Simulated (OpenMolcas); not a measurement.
# C3H7Br (2-bromopropane), step by step

Aim: a single-point energy (singlet C3H7Br, HF/ANO-S-MB), then the excited states (singlet C3H7Br, CASSCF(4,5)/ANO-S-VDZP), then the vertical excitations (singlet C3H7Br, CASPT2(4,5)/ANO-S-VDZP), then a single-point energy (triplet C3H7Br, CASPT2(4,5)/ANO-S-VDZP) of C3H7Br. 

Program for the calculation: OpenMolcas 26.06.

### Step 1. The molecule

C3H7Br: 11 atoms, total charge 0, spin state singlet. As SMILES, `CC(C)Br`. Geometry: relaxed at GFN2-xTB.

Bond lengths: C1–C2 1.516 Å, C2–C3 1.516 Å, C2–Br4 1.984 Å, C1–H5 1.088 Å, C1–H6 1.089 Å, C1–H7 1.089 Å, C2–H8 1.092 Å, C3–H9 1.089 Å, C3–H10 1.088 Å, C3–H11 1.088 Å. Some angles: C1–C2–C3 112.8°, C1–C2–Br4 108.8°, C3–C2–Br4 108.8°, C1–C2–H8 110.8°, C3–C2–H8 110.9°, Br4–C2–H8 104.2°, C2–C1–H5 111.0°, C2–C1–H6 110.6°, C2–C1–H7 109.5°, C2–C3–H9 109.5°.

### Step 2. The energy at HF/ANO-S-MB (run 1)

The input, coord.xyz:

```xyz
11

C     -0.465990     0.972540    -0.718300
C      0.010210    -0.423340    -0.367620
C      0.638910    -0.502100     1.009140
Br    -1.535650    -1.664200    -0.437770
H     -0.937960     0.989250    -1.698880
H     -1.185880     1.327630     0.017050
H      0.383230     1.653940    -0.730650
H      0.693980    -0.803110    -1.129810
H      1.517330     0.141080     1.045610
H     -0.064590    -0.171700     1.770870
H      0.946420    -1.519980     1.240370
```

The input, step1.inp:

```
>>> EXPORT MOLCAS_PRINT=2
&GATEWAY
Coord
coord.xyz
Basis
ANO-S-MB
Group
NoSym
&SEWARD
&SCF
PrOrbitals
0
```

Command:

```bash
export MOLCAS_MEM=1860
pymolcas step1.inp > step1.log
```

Output (excerpt; [...] marks lines left out):

```text
--- Start Module: gateway ---
[...]
--- Stop Module: gateway /rc=_RC_ALL_IS_WELL_ ---
--- Start Module: seward ---
[...]
      Basis functions           40
--- Stop Module: seward /rc=_RC_ALL_IS_WELL_ ---
[...]
--- Start Module: scf ---
[...]
       Convergence after   9 Iterations
[...]
::    Total SCF energy                              -2689.8211798357
[...]
      Total spin, S                                     0.0000000000
[...]
      Total electronic charge=   60.000000
      Total            charge=   -0.000000
[...]
      Dipole Moment (debye):
      Origin of the operator (angstrom)=   -0.9644   -1.0588   -0.2865
                   X=  1.1906E+00               Y=  1.0256E+00               Z=  1.1338E-01           Total=  1.5755E+00
      Quadrupole Moment (debye*angstrom):
[...]
--- Stop Module: scf /rc=_RC_ALL_IS_WELL_ ---
[...]
```

Wall time 3.6 s (1 thread of Arm Neoverse V1, shared host); peak memory 0.37 GiB.

### Step 3. The vertical excitations at CASSCF(4,5)/ANO-S-VDZP (RICD fitting, 3 states averaged) (run 2)

coord.xyz is that of step 2.

The input, step2.inp:

```
* C3H7Br CASSCF
>>> EXPORT MOLCAS_PRINT=2

&GATEWAY
  Coord=coord.xyz
  Basis=ANO-S-MB
  Group=NoSym

&SEWARD

&RASSCF
  FileOrb=$CurrDir/step1.ScfOrb
  Spin=1
  Nactel=4 0 0
  Inactive=28
  Ras2=5
  CIRoot=3 3 1
  OrbListing=Nothing
>>> COPY $Project.RunFile RUNFIL1
>>> COPY $Project.RasOrb INPORB

&GATEWAY
  Coord=coord.xyz
  Basis=ANO-S-VDZP
  Group=NoSym
  RICD

&SEWARD
>>> COPY $Project.RunFile RUNFIL2

&EXPBAS

&RASSCF
  FileOrb=$Project.ExpOrb
  Spin=1
  Nactel=4 0 0
  Inactive=28
  Ras2=5
  CIRoot=3 3 1
  OrbListing=Nothing
```

Command:

```bash
export MOLCAS_MEM=1860
pymolcas step2.inp > step2.log
```

Output (excerpt; [...] marks lines left out):

```text
--- Start Module: gateway ---
[...]
--- Stop Module: gateway /rc=_RC_ALL_IS_WELL_ ---
[...]
      Basis functions           40
[...]
      Number of active orbitals                  5
[...]
      Spin quantum number                      0.0
[...]
      Active orbitals                            5
[...]
      Number of CSFs                            50
[...]
      Number of root(s) required                 3
[...]
      Convergence after 29 iterations
[...]
      printout of CI-coefficients larger than  0.05 for root  1
      energy=   -2689.798508
      conf/sym  11111     Coeff  Weight
             1  22000   0.99948 0.99896
[...]
      Natural orbitals and occupation numbers for root  1
      sym 1:   1.999252   1.999244   0.001457   0.000017   0.000030
      Natural orbitals and occupation numbers for root  2
      sym 1:   1.999981   1.005524   0.994469   0.000008   0.000018
      Natural orbitals and occupation numbers for root  3
      sym 1:   1.000002   1.999981   0.999989   0.000012   0.000015
      ************************************************************************************************************************
      *                                                    Final results                                                     *
[...]
::    RASSCF root number  1 Total energy:  -2689.79850782
::    RASSCF root number  2 Total energy:  -2689.59681767
::    RASSCF root number  3 Total energy:  -2689.59589550
[...]
      Basis functions          104
[...]
--- Start Module: expbas ---
[...]
      Convergence after 28 iterations
[...]
      Natural orbitals and occupation numbers for root  1
      sym 1:   1.983023   1.983153   0.004432   0.014677   0.014716
      Natural orbitals and occupation numbers for root  2
      sym 1:   1.985735   1.001879   0.994746   0.008053   0.009587
      Natural orbitals and occupation numbers for root  3
      sym 1:   0.997722   1.985539   0.998877   0.008144   0.009718
      ************************************************************************************************************************
      *                                                    Final results                                                     *
[...]
::    RASSCF root number  1 Total energy:  -2690.17038325
::    RASSCF root number  2 Total energy:  -2689.92833616
::    RASSCF root number  3 Total energy:  -2689.92767967
[...]
      Total electronic charge=   60.000000
      Total            charge=   -0.000000
[...]
```

It took 22 s on 1 thread of Arm Neoverse V1, shared host; peak memory 0.37 GiB.

The roots found:

```csv
excited state,energy (eV)
1,6.586
2,6.604
```

Run 3 isn't shown in full; the table further down has it.

### Step 4. The triplet: a single-point energy at CASPT2(4,5)/ANO-S-VDZP (RICD fitting, ipea shift 0.25 Eh, pt2 variant SS) (run 4)

The input, step4.input:

```
* C3H7Br CASPT2
>>> EXPORT MOLCAS_PRINT=2

&GATEWAY
  Coord
  11
  angstrom
  C       -0.465990       0.972540      -0.718300
  C        0.010210      -0.423340      -0.367620
  C        0.638910      -0.502100       1.009140
  Br      -1.535650      -1.664200      -0.437770
  H       -0.937960       0.989250      -1.698880
  H       -1.185880       1.327630       0.017050
  H        0.383230       1.653940      -0.730650
  H        0.693980      -0.803110      -1.129810
  H        1.517330       0.141080       1.045610
  H       -0.064590      -0.171700       1.770870
  H        0.946420      -1.519980       1.240370
  Basis=ANO-S-VDZP
  Group=NoSym
  RICD

&SEWARD

&RASSCF
  FileOrb=$CurrDir/step2.RasOrb
  Spin=3
  Nactel=4 0 0
  Inactive=28
  Ras2=5
  OrbListing=Nothing

&CASPT2
  Imaginary=0.2

&RASSI
  NrOfJobIphs=1 all
  IphNames
  JOBMIX
  EJob
```

Command:

```bash
export MOLCAS_MEM=1860
pymolcas step4.input > step4.log
```

Output (excerpt; [...] marks lines left out):

```text
--- Start Module: gateway ---
[...]
--- Stop Module: gateway /rc=_RC_ALL_IS_WELL_ ---
[...]
      Basis functions          104
[...]
      Number of active orbitals                  5
[...]
      Spin quantum number                      1.0
[...]
      Active orbitals                            5
[...]
      Number of CSFs                            45
[...]
      Number of root(s) required                 1
[...]
      Convergence after 31 iterations
[...]
      printout of CI-coefficients larger than  0.05 for root  1
      energy=   -2689.965797
      conf/sym  11111     Coeff  Weight
             2  u2u00   0.99453 0.98910
            32  u0u20   0.05204 0.00271
      Natural orbitals and occupation numbers for root  1
      sym 1:   0.998824   1.982668   0.999958   0.009351   0.009199
      ************************************************************************************************************************
      *                                                    Final results                                                     *
[...]
::    RASSCF root number  1 Total energy:  -2689.96579651
[...]
      Total electronic charge=   60.000000
      Total            charge=   -0.000000
[...]
      Dipole Moment (debye):
      Origin of the operator (angstrom)=   -0.9644   -1.0588   -0.2865
                   X=  5.9002E-01               Y=  4.0415E-01               Z= -3.2460E-02           Total=  7.1590E-01
      Quadrupole Moment (debye*angstrom):
[...]
--- Start Module: caspt2 ---
[...]
      E2 (Variational):          -0.5270446301
      Total energy:           -2690.4928411360
[...]
      Reference weight:           0.83714
[...]
::    CASPT2 Root  1     Total energy:  -2690.49284114
[...]
--- Stop Module: caspt2 /rc=_RC_ALL_IS_WELL_ ---
[...]
--- Start Module: rassi ---
[...]
 ###    WARNING: EJOB used when HEFF is available, possible                  ###
 ###    extra interaction between states is ignored!                         ###
 ###############################################################################
[...]
::    RASSI State    1     Total energy:   -2690.49284113603289
[...]
  SPIN-FREE ENERGIES:
  (Shifted by EMIN (a.u.) =      -2690.4928411360)
 SF State       Relative EMIN(au)   Rel lowest level(eV)    D:o, cm**(-1)
     1             0.0000000000        0.0000000000              0.0000
[...]
--- Stop Module: rassi /rc=_RC_ALL_IS_WELL_ ---
[...]
```

Run time: 19 s. Hardware: 1 thread of Arm Neoverse V1, shared host; peak memory 0.14 GiB.

### Step 5. Overview of the runs

```csv
run,level,integral approximation,task,partner,energy (Eh),dipole moment (D) of the reference,wall time
1,HF/ANO-S-MB,none,energy,base,-2689.821180,1.58,3.6 s
2,"CASSCF(4,5)/ANO-S-VDZP (RICD fitting, 3 states averaged)",RICD,excited,base,-2690.170383,4.10,22 s
3,"CASPT2(4,5)/ANO-S-VDZP (RICD fitting, ipea shift 0.25 Eh, pt2 variant MS, 3 states averaged)",RICD,excited,base,-2690.702732,4.10,14 s
4,"CASPT2(4,5)/ANO-S-VDZP (RICD fitting, ipea shift 0.25 Eh, pt2 variant SS)",RICD,energy,triplet,-2690.492841,0.72,19 s
```

### Step 6. Summary of results

```
                               quantity           value
                  triplet: total energy  -2690.49284 Eh
triplet: dipole moment (CASSCF density)          0.72 D
```

What this shows: In run 1 the basis is minimal, so the values are rough. All runs together took 58 s, the longest 22 s.
